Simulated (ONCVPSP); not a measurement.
# Fr: generating and testing an ONCV potential

Aim: build the potential from the settings below, then test how well it stands in for the atom: other configurations, scattering, ghost states and the plane-wave cutoff that it needs.

Program: ONCVPSP 4.0.1. Reference atom: PBE, scalar-relativistic, spherical and spin-unpolarised. All values are calculated.

## (1) Settings

Typed settings, in words:

```json
{"element": "francium (Fr, Z = 87)", "type": "optimised norm-conserving Vanderbilt (ONCV)", "frozen core": "[Xe] 4f14 5d10", "valence charge": "9", "reference configuration": "6s2 6p6 7s0.5 7p0.5", "partial waves": "6s+7s: rc 3.40 bohr, ncon 3, nbas 6, qcut 3 1/bohr, 2 projectors; 6p+7p: rc 4.00 bohr, ncon 4, nbas 8, qcut 3.5 1/bohr, 2 projectors; d scattering state at 0.17 Ha: rc 4.05 bohr, ncon 4, nbas 8, qcut 2.7 1/bohr, 2 projectors, debl 0.4 Ha", "local potential": "polynomial inside 2.20 bohr (lpopt 5, dvloc0 6 Ha)", "core correction": "Teter function fitted to the true core (icmod 2), fcfact 0.25"}
```

The nodes and maxima of the atom's own shells, from an earlier all-electron run, set the scale for the radii.

All-electron outer shells of the reference configuration (PBE, scalar-relativistic, ld1.x):

| shell | level (eV) | outermost node (bohr) | outermost maximum (bohr) |
| --- | --- | --- | --- |
| 5d | -58.39 | 0.47 | 0.90 |
| 6s | -29.22 | 0.88 | 1.58 |
| 6p | -12.95 | 1.01 | 1.93 |
| 7s | -2.58 | 2.12 | 4.47 |
| 7p | -0.97 | 2.79 | 7.09 |
| 6d | -0.64 | 1.28 | 4.04 |

## (2) Generation

File Fr.dat:

```
# ATOM AND REFERENCE CONFIGURATION
# atsym  z   nc   nv     iexc    psfile
  Fr 87.00   13    4        4      upf
#
#   n    l    f
    1    0    2.00
    2    0    2.00
    2    1    6.00
    3    0    2.00
    3    1    6.00
    3    2   10.00
    4    0    2.00
    4    1    6.00
    4    2   10.00
    4    3   14.00
    5    0    2.00
    5    1    6.00
    5    2   10.00
    6    0    2.00
    6    1    6.00
    7    0    0.50
    7    1    0.50
#
# PSEUDOPOTENTIAL AND OPTIMIZATION
# lmax
    2
#
#   l,   rc,      ep,       ncon, nbas, qcut
    0    3.40    0.00    3    6    3.00
    1    4.00    0.00    4    8    3.50
    2    4.05    0.17    4    8    2.70
#
# LOCAL POTENTIAL
# lloc, lpopt,  rc(5),   dvloc0
    4    5    2.20    6.00
#
# VANDERBILT-KLEINMAN-BYLANDER PROJECTORs
# l, nproj, debl
    0    2    1.90
    1    2    2.40
    2    2    0.40
#
# MODEL CORE CHARGE
# icmod, fcfact, rcfact
    2    0.25    0.80
#
# LOG DERIVATIVE ANALYSIS
# epsh1, epsh2, depsh
   -3.00    5.00    0.02
#
# OUTPUT GRID
# rlmax, drl
    6.00    0.01
#
# TEST CONFIGURATIONS
# ncnf
    4
# nvcnf
#   n    l    f
    4
    6    0    2.00
    6    1    6.00
    7    0    1.00
    7    1    0.00
#
    4
    6    0    2.00
    6    1    6.00
    7    0    0.00
    7    1    0.00
#
    4
    6    0    2.00
    6    1    6.00
    7    0    0.50
    7    1    0.00
#
    4
    6    0    2.00
    6    1    6.00
    7    0    0.00
    7    1    1.00
#
```

Run with:

```bash
oncvpsp.x < Fr.dat > Fr.out
```

Output in Fr.out (without the consistency checks and plot data):

```text
ONCVPSP  (Optimized Norm-Conservinng Vanderbilt PSeudopotential)
scalar-relativistic version 4.0.1

#   n    l    f        energy (Ha)
    1    0    2.00    -3.7271569E+03
    2    0    2.00    -6.8185074E+02
    2    1    6.00    -5.7608941E+02
    3    0    2.00    -1.6821346E+02
    3    1    6.00    -1.3842123E+02
    3    2   10.00    -1.1041402E+02
    4    0    2.00    -4.0719850E+01
    4    1    6.00    -3.0973488E+01
    4    2   10.00    -2.0437766E+01
    4    3   14.00    -9.0014940E+00
    5    0    2.00    -8.1787465E+00
    5    1    6.00    -5.3033945E+00
    5    2   10.00    -2.1456864E+00
    6    0    2.00    -1.0739162E+00
    6    1    6.00    -4.7596071E-01
    7    0    0.50    -9.4793591E-02
    7    1    0.50    -3.5747502E-02

Reference configufation results
  iterations    25
  all-electron total energy (Ha)   -2.42585705D+04

Begin loop to  construct optimized pseudo wave functions
and semi-local pseudopoentials for all angular momenta

Calculating optimized projector #   1

 for l=   0

    Fraction of norm inside rc  0.988506
    Optimizing pswf for qcut=   3.00 a_B^-1,  ecut=   4.50 Ha
    Residual kinetic energy error=  1.72D-06 Ha

    Energy error per electron        Cutoff
         Ha          eV             Ha
         0.01000     0.27211        1.58
         0.00100     0.02721        2.21
         0.00010     0.00272        2.74
         0.00001     0.00027        3.52

Calculating optimized projector #   2

 for l=   0

    Fraction of norm inside rc  0.123203
    Optimizing pswf for qcut=   3.00 a_B^-1,  ecut=   4.50 Ha
    Residual kinetic energy error=  1.85D-05 Ha

    Energy error per electron        Cutoff
         Ha          eV             Ha
         0.01000     0.27211        1.18
         0.00100     0.02721        1.74
         0.00010     0.00272        2.98
         0.00001     0.00027        6.61

Calculating optimized projector #   1

 for l=   1

    Fraction of norm inside rc  0.968606
    Optimizing pswf for qcut=   3.50 a_B^-1,  ecut=   6.11 Ha
    Residual kinetic energy error=  2.76D-08 Ha

    Energy error per electron        Cutoff
         Ha          eV             Ha
         0.01000     0.27211        2.42
         0.00100     0.02721        3.36
         0.00010     0.00272        4.15
         0.00001     0.00027        4.76

Calculating optimized projector #   2

 for l=   1

    Fraction of norm inside rc  0.038956
    Optimizing pswf for qcut=   3.50 a_B^-1,  ecut=   6.11 Ha
    Residual kinetic energy error=  6.77D-08 Ha

    Energy error per electron        Cutoff
         Ha          eV             Ha
         0.01000     0.27211        1.23
         0.00100     0.02721        2.27
         0.00010     0.00272        3.22
         0.00001     0.00027        3.99

WARNING wellstate: moderately localized bound state found for n= 6 l=  2
WARNING scattering state with energy  0.05000000
WARNING will be used for the first projector

   Wellstate for l =  2  n =  7
     eigenvalue =   0.0500
     asymptotic potential =   0.5500
     half-point radius = 23.6264

   Wellstate for l =  2  n =  8
     eigenvalue =   0.4500
     asymptotic potential =   0.9500
     half-point radius = 10.4766

Calculating optimized projector #   1

 for l=   2

    Fraction of norm inside rc  0.197543
    Optimizing pswf for qcut=   2.70 a_B^-1,  ecut=   3.64 Ha
    Residual kinetic energy error=  1.41D-05 Ha

    Energy error per electron        Cutoff
         Ha          eV             Ha
         0.01000     0.27211        1.38
         0.00100     0.02721        2.28
         0.00010     0.00272        3.06
         0.00001     0.00027        4.30

Calculating optimized projector #   2

 for l=   2

    Fraction of norm inside rc  0.164562
    Optimizing pswf for qcut=   2.70 a_B^-1,  ecut=   3.64 Ha
    Residual kinetic energy error=  7.36D-05 Ha

    Energy error per electron        Cutoff
         Ha          eV             Ha
         0.01000     0.27211        2.08
         0.00100     0.02721        2.86
         0.00010     0.00272        3.72
         0.00001     0.00027        5.08

Construct Vanderbilt / Kleinmman-Bylander projectors

B matrix Hermiticity error, ll=   0
   1   2    5.4657E-05

  Orthonormal projector coefficients -2.3976E+00  6.0958E-01

B matrix Hermiticity error, ll=   1
   1   2    1.0859E-05

  Orthonormal projector coefficients -2.1516E+00  4.4170E-01

B matrix Hermiticity error, ll=   2
   1   2    7.3675E-06

  Orthonormal projector coefficients -2.1041E+00  3.5954E-01

Model core correction analysis
  based on d2Exc/dn_idn_j

d2excae - all-electron derivatives

   -2.251558D-02   -1.745741D-02   -1.453026D-03   -5.738917D-04
   -1.745728D-02   -1.969217D-02   -3.907192D-03   -7.771580D-04
   -1.452484D-03   -3.904646D-03   -2.764032D-02   -1.934114D-02
   -5.737190D-04   -7.734998D-04   -1.922199D-02   -3.212176D-02

d2excps - pseudofunction derivatives with no core correction

   -3.978481D-02   -2.187797D-02   -2.823446D-03   -8.060831D-04
   -2.187948D-02   -2.173494D-02   -4.262857D-03   -8.843190D-04
   -2.823790D-03   -4.260326D-03   -2.783846D-02   -1.936777D-02
   -8.060015D-04   -8.806705D-04   -1.924857D-02   -3.212865D-02

rms 2nd derivative error    4.648114E-03

amplitude prefactor, scale prefactor
    8.9278    1.1828

d2excps - pseudofunction derivatives with core correction

   -2.071450D-02   -1.566383D-02   -1.503025D-03   -5.124481D-04
   -1.566352D-02   -1.910520D-02   -3.897077D-03   -7.552809D-04
   -1.502463D-03   -3.894538D-03   -2.773221D-02   -1.934882D-02
   -5.122648D-04   -7.516217D-04   -1.922967D-02   -3.212205D-02

rms 2nd derivative error    7.923541E-04

Pseudoatom total energy  -19.929251

Diagnostic tests using Vanderbilt-Kleinman-Bylander pseudopotentials
  1 or more projectors used as specified by nproj input data

   l    rcore       rmatch      e in        delta e   norm test  slope test

   0   3.4053669   3.5087612  -1.0739162   0.0000016   1.0001333   1.0001259
   0   3.4053669   3.5087612  -0.0947936   0.0000031   1.0000394   0.9999492

   1   4.0022977   4.1238161  -0.4759607   0.0000001   1.0000600   1.0000585
   1   4.0022977   4.1238161  -0.0357475   0.0000001   1.0000066   1.0000054

   2   4.0504694   4.1734504   0.0500000   0.0000001   1.0000302   1.0000302
   2   4.0504694   4.1734504   0.4500000   0.0000007   1.0000787   1.0000787

 Testing for bound ghosts
   n   l    E NL Schr. Eq   E Basis Diag.   E Cutoff

   1   0       -1.073915       -1.071874     11.21
   2   0       -0.094790       -0.087959     11.21

   2   1       -0.475961       -0.475890     19.04
   3   1       -0.035747       -0.022001     19.04

   3   2       -0.023546       -0.017735     21.02

 Testing for highly-localized positive-energy ghosts
       l    <radius>/rc     E Basis Diag.   E Cutoff

Test configuration 0

   n   l     f        eae           eps        diff
   1   0  2.0000-3727.15692657
   2   0  2.0000 -681.85073779
   2   1  6.0000 -576.08941283
   3   0  2.0000 -168.21345794
   3   1  6.0000 -138.42123449
   3   2 10.0000 -110.41401928
   4   0  2.0000  -40.71985029
   4   1  6.0000  -30.97348834
   4   2 10.0000  -20.43776630
   4   3 14.0000   -9.00149400
   5   0  2.0000   -8.17874654
   5   1  6.0000   -5.30339451
   5   2 10.0000   -2.14568642
   6   0  2.0000   -1.07391618   -1.07391458    1.59D-06
   6   1  6.0000   -0.47596071   -0.47596062    9.77D-08
   7   0  0.5000   -0.09479359   -0.09479048    3.11D-06
   7   1  0.5000   -0.03574750   -0.03574739    1.08D-07

    Total energies and differences
      AE_ref= -2.42585705D+04  AE_tst= -2.42585705D+04  dif=  0.00D+00
      PS_ref= -1.99292513D+01  PS_tst= -1.99292513D+01  dif=  1.13D-12
      PSP excitation error= -1.13D-12

Test configuration 1

   n   l     f        eae           eps        diff
   1   0  2.0000-3727.12866020
   2   0  2.0000 -681.82246251
   2   1  6.0000 -576.06114820
   3   0  2.0000 -168.18515106
   3   1  6.0000 -138.39292918
   3   2 10.0000 -110.38571366
   4   0  2.0000  -40.69153879
   4   1  6.0000  -30.94518012
   4   2 10.0000  -20.40946043
   4   3 14.0000   -8.97318746
   5   0  2.0000   -8.15046751
   5   1  6.0000   -5.27514736
   5   2 10.0000   -2.11750101
   6   0  2.0000   -1.04572810   -1.04549811    2.30D-04
   6   1  6.0000   -0.44863360   -0.44871863   -8.50D-05
   7   0  1.0000   -0.07972738   -0.07972878   -1.40D-06

    Total energies and differences
      AE_ref= -2.42585705D+04  AE_tst= -2.42585996D+04  dif= -2.91D-02
      PS_ref= -1.99292513D+01  PS_tst= -1.99583540D+01  dif= -2.91D-02
      PSP excitation error= -4.38D-06

Test configuration 2

   n   l     f        eae           eps        diff
   1   0  2.0000-3727.32409134
   2   0  2.0000 -682.01783622
   2   1  6.0000 -576.25650501
   3   0  2.0000 -168.38054762
   3   1  6.0000 -138.58832229
   3   2 10.0000 -110.58110836
   4   0  2.0000  -40.88690573
   4   1  6.0000  -31.14053488
   4   2 10.0000  -20.60480503
   4   3 14.0000   -9.16852902
   5   0  2.0000   -8.34564629
   5   1  6.0000   -5.47022407
   5   2 10.0000   -2.31235274
   6   0  2.0000   -1.23991364   -1.24031785   -4.04D-04
   6   1  6.0000   -0.63997185   -0.63990471    6.71D-05

    Total energies and differences
      AE_ref= -2.42585705D+04  AE_tst= -2.42584513D+04  dif=  1.19D-01
      PS_ref= -1.99292513D+01  PS_tst= -1.98100632D+01  dif=  1.19D-01
      PSP excitation error= -5.88D-06

Test configuration 3

   n   l     f        eae           eps        diff
   1   0  2.0000-3727.22023978
   2   0  2.0000 -681.91402233
   2   1  6.0000 -576.15270152
   3   0  2.0000 -168.27672063
   3   1  6.0000 -138.48449747
   3   2 10.0000 -110.47728251
   4   0  2.0000  -40.78309841
   4   1  6.0000  -31.03673531
   4   2 10.0000  -20.50101194
   4   3 14.0000   -9.06473795
   5   0  2.0000   -8.24195977
   5   1  6.0000   -5.36660207
   5   2 10.0000   -2.20887286
   6   0  2.0000   -1.13689705   -1.13689915   -2.10D-06
   6   1  6.0000   -0.53878084   -0.53880693   -2.61D-05
   7   0  0.5000   -0.14720391   -0.14719649    7.42D-06

    Total energies and differences
      AE_ref= -2.42585705D+04  AE_tst= -2.42585432D+04  dif=  2.73D-02
      PS_ref= -1.99292513D+01  PS_tst= -1.99019858D+01  dif=  2.73D-02
      PSP excitation error= -7.87D-06

Test configuration 4

   n   l     f        eae           eps        diff
   1   0  2.0000-3727.18342859
   2   0  2.0000 -681.87724762
   2   1  6.0000 -576.11591103
   3   0  2.0000 -168.24000207
   3   1  6.0000 -138.44777689
   3   2 10.0000 -110.44056201
   4   0  2.0000  -40.74639883
   4   1  6.0000  -31.00003314
   4   2 10.0000  -20.46430839
   4   3 14.0000   -9.02803675
   5   0  2.0000   -8.20525668
   5   1  6.0000   -5.32986885
   5   2 10.0000   -2.17209042
   6   0  2.0000   -1.10025490   -1.10052002   -2.65D-04
   6   1  6.0000   -0.50129179   -0.50120432    8.75D-05
   7   1  1.0000   -0.04676825   -0.04676650    1.76D-06

    Total energies and differences
      AE_ref= -2.42585705D+04  AE_tst= -2.42585406D+04  dif=  2.99D-02
      PS_ref= -1.99292513D+01  PS_tst= -1.98993199D+01  dif=  2.99D-02
      PSP excitation error=  5.01D-06
```

Run time: 5 s. Hardware: 1 thread of Intel Xeon 6975P-C, shared host.

The projector energies used in the d channel were 0.050, 0.450 Ha; the program set a typed value aside.

Partial waves on a coarse radial grid (AE all-electron, PS pseudo):

| r (bohr) | 6p AE | 6p PS |
| --- | --- | --- |
| 0.202 | 0.0750 | 0.0218 |
| 0.405 | 0.0610 | 0.0847 |
| 0.607 | -0.3596 | 0.1797 |
| 0.810 | -0.3031 | 0.2952 |
| 1.012 | 0.0072 | 0.4159 |
| 1.215 | 0.3294 | 0.5290 |
| 1.418 | 0.5666 | 0.6221 |
| 1.620 | 0.7065 | 0.6872 |
| 1.822 | 0.7674 | 0.7214 |
| 2.025 | 0.7714 | 0.7254 |
| 2.228 | 0.7380 | 0.7031 |
| 2.430 | 0.6830 | 0.6607 |
| 2.632 | 0.6174 | 0.6050 |
| 2.835 | 0.5480 | 0.5421 |
| 3.037 | 0.4804 | 0.4780 |
| 3.240 | 0.4167 | 0.4159 |
| 3.442 | 0.3589 | 0.3587 |
| 3.645 | 0.3071 | 0.3070 |
| 3.847 | 0.2617 | 0.2617 |
| 4.050 | 0.2219 | 0.2219 |
| 4.252 | 0.1877 | 0.1877 |
| 4.455 | 0.1582 | 0.1582 |
| 4.658 | 0.1331 | 0.1331 |
| 4.860 | 0.1118 | 0.1118 |
| 5.062 | 0.0938 | 0.0938 |
| 5.265 | 0.0785 | 0.0785 |

Densities times 4π (e/bohr³); a dash where the program caps the true core:

| r (bohr) | pseudo valence | true core | model core |
| --- | --- | --- | --- |
| 0.202 | 1.682 | – | 13.88 |
| 0.607 | 1.895 | – | 10.14 |
| 1.012 | 1.998 | – | 5.309 |
| 1.418 | 1.751 | 3.029 | 1.887 |
| 1.822 | 1.245 | 0.4185 | 0.4131 |
| 2.228 | 0.7296 | 0.05854 | 0.04135 |
| 2.632 | 0.3688 | 0.00849 | 0.0004015 |
| 3.037 | 0.1702 | 0.001253 | 0.0003052 |
| 3.442 | 0.07732 | 0.0001885 | 4.188e-05 |
| 3.847 | 0.0371 | 2.891e-05 | 9.299e-06 |
| 4.252 | 0.01978 | 4.542e-06 | 6.483e-06 |
| 4.658 | 0.01198 | 7e-07 | 2.723e-07 |
| 5.062 | 0.008189 | 1e-07 | 1.173e-06 |

## (3) Transferability, from the output's test configurations

The tests as a table, with energies relative to 6s2 6p6 7s0.5 7p0.5.

| valence configuration | charge | ΔE all-electron (eV) | error AE − PS (meV) |
| --- | --- | --- | --- |
| 6s2 6p6 7s1 7p0 | 0 | -0.792 | -0.1 |
| 6s2 6p6 7s0 7p0 | +1 | 3.243 | -0.2 |
| 6s2 6p6 7s0.5 7p0 | +0.5 | 0.742 | -0.2 |
| 6s2 6p6 7s0 7p1 | 0 | 0.815 | +0.1 |

## (4) Logarithmic derivatives

Taken from the files of the generation run. The phase is arctan(r·R′/R) of the radial function R, unwrapped, with energies in Ha. A pole is an energy at which the radial function vanishes at the test radius. The pseudo phase is shifted by a multiple of π to meet the all-electron one at the reference energy. Levels narrower than the energy grid can be missing from the poles. The last column is the largest difference on the grid between −0.5 and +0.5 Ha.

```tsv
channel	radius (bohr)	reference (Ha)	poles AE	poles PS	window around the reference with phases within 0.05 rad (Ha)	largest difference near zero (rad)
s	3.45	-0.09	-1.04, 1.12, 4.26	-1.04, 1.05, 3.40	below 1.5	0.004
p	4.05	-0.04	-0.43, 1.04, 3.29	-0.43, 1.02, 2.90	below 1.5	0.002
d	4.10	0.05	-2.14, 0.28, 1.79, 4.14	0.28, 1.78, 3.79	-2.1 to 2.5	0.000
```

Phases (rad) along the scan:

| E (Ha) | s AE | s PS | p AE | p PS |
| --- | --- | --- | --- | --- |
| -2.98 | 1.425 | 1.425 | 1.454 | 1.454 |
| -2.54 | 1.407 | 1.407 | 1.442 | 1.442 |
| -2.10 | 1.382 | 1.382 | 1.426 | 1.426 |
| -1.66 | 1.337 | 1.337 | 1.402 | 1.402 |
| -1.22 | 1.118 | 1.117 | 1.359 | 1.359 |
| -0.78 | -1.833 | -1.834 | 1.237 | 1.237 |
| -0.34 | -2.159 | -2.159 | -1.743 | -1.743 |
| 0.10 | -3.859 | -3.861 | -2.672 | -2.672 |
| 0.54 | -4.527 | -4.533 | -4.490 | -4.492 |
| 0.98 | -4.681 | -4.694 | -4.696 | -4.701 |
| 1.42 | -4.775 | -4.815 | -4.824 | -4.850 |
| 1.86 | -4.901 | -5.209 | -5.340 | -6.551 |
| 2.30 | -5.495 | -7.547 | -7.613 | -7.727 |
| 2.74 | -7.497 | -7.761 | -7.779 | -7.830 |
| 3.18 | -7.721 | -7.830 | -7.842 | -7.895 |
| 3.62 | -7.794 | -7.877 | -7.891 | -7.993 |
| 4.06 | -7.838 | -7.926 | -7.965 | -8.914 |
| 4.50 | -7.873 | -8.009 | -8.321 | -10.806 |
| 4.94 | -7.913 | -8.335 | -10.740 | -10.920 |

## (5) Convergence and ghost test

From the same output: the cutoffs (Ha) at which the residual kinetic energy of the hardest occupied pseudo-wave falls to 1 and 0.1 mHa per electron are 3.4 Ha and 4.2 Ha.

The program's own ghost test: no bound ghost flagged; no localised positive-energy state flagged.

Cutoff (Ha) at which the first wave of each channel reaches a given error (Ha per electron):

| error | s | p | d |
| --- | --- | --- | --- |
| 1.0e-02 | 1.6 | 2.4 | 1.4 |
| 3.2e-03 | 2.0 | 2.9 | 1.9 |
| 1.0e-03 | 2.2 | 3.4 | 2.3 |
| 3.2e-04 | 2.5 | 3.7 | 2.7 |
| 1.0e-04 | 2.7 | 4.1 | 3.1 |
| 3.2e-05 | 3.0 | 4.5 | 3.6 |
| 1.0e-05 | 3.5 | 4.8 | 4.3 |

## (6) Summary of results

```
                                                quantity                            value
  cutoffs for 1 and 0.1 mHa per electron, occupied waves                3.4 Ha and 4.2 Ha
                                            bound ghosts                       none found
                                          GHOST(+) flags               none at low energy
                            largest test error (AE − PS)  -0.2 meV, for 6s2 6p6 7s0.5 7p0
largest phase difference near zero energy, channels read                        0.004 rad
 rms error of d²Exc/dn², without and with the model core                4.65 and 0.79 mHa
                 projector energies reset by the program               d: 0.050, 0.450 Ha
```

What this shows: The worst unpolarised test, 6s2 6p6 7s0.5 7p0, is off by 0.2 meV on 0.7 eV; by total energies transferability rates as very good. It counts as soft on the atom at that tolerance, with 3.4 Ha needed at the looser tolerance. At the looser tolerance the 6p wave is the slowest; 7p needs 2 Ha. No bound ghost shows below the valence levels. Near zero energy the phases of the channels with partial waves agree within 0.004 rad. These are tests on the free atom; a crystal test is still owed.
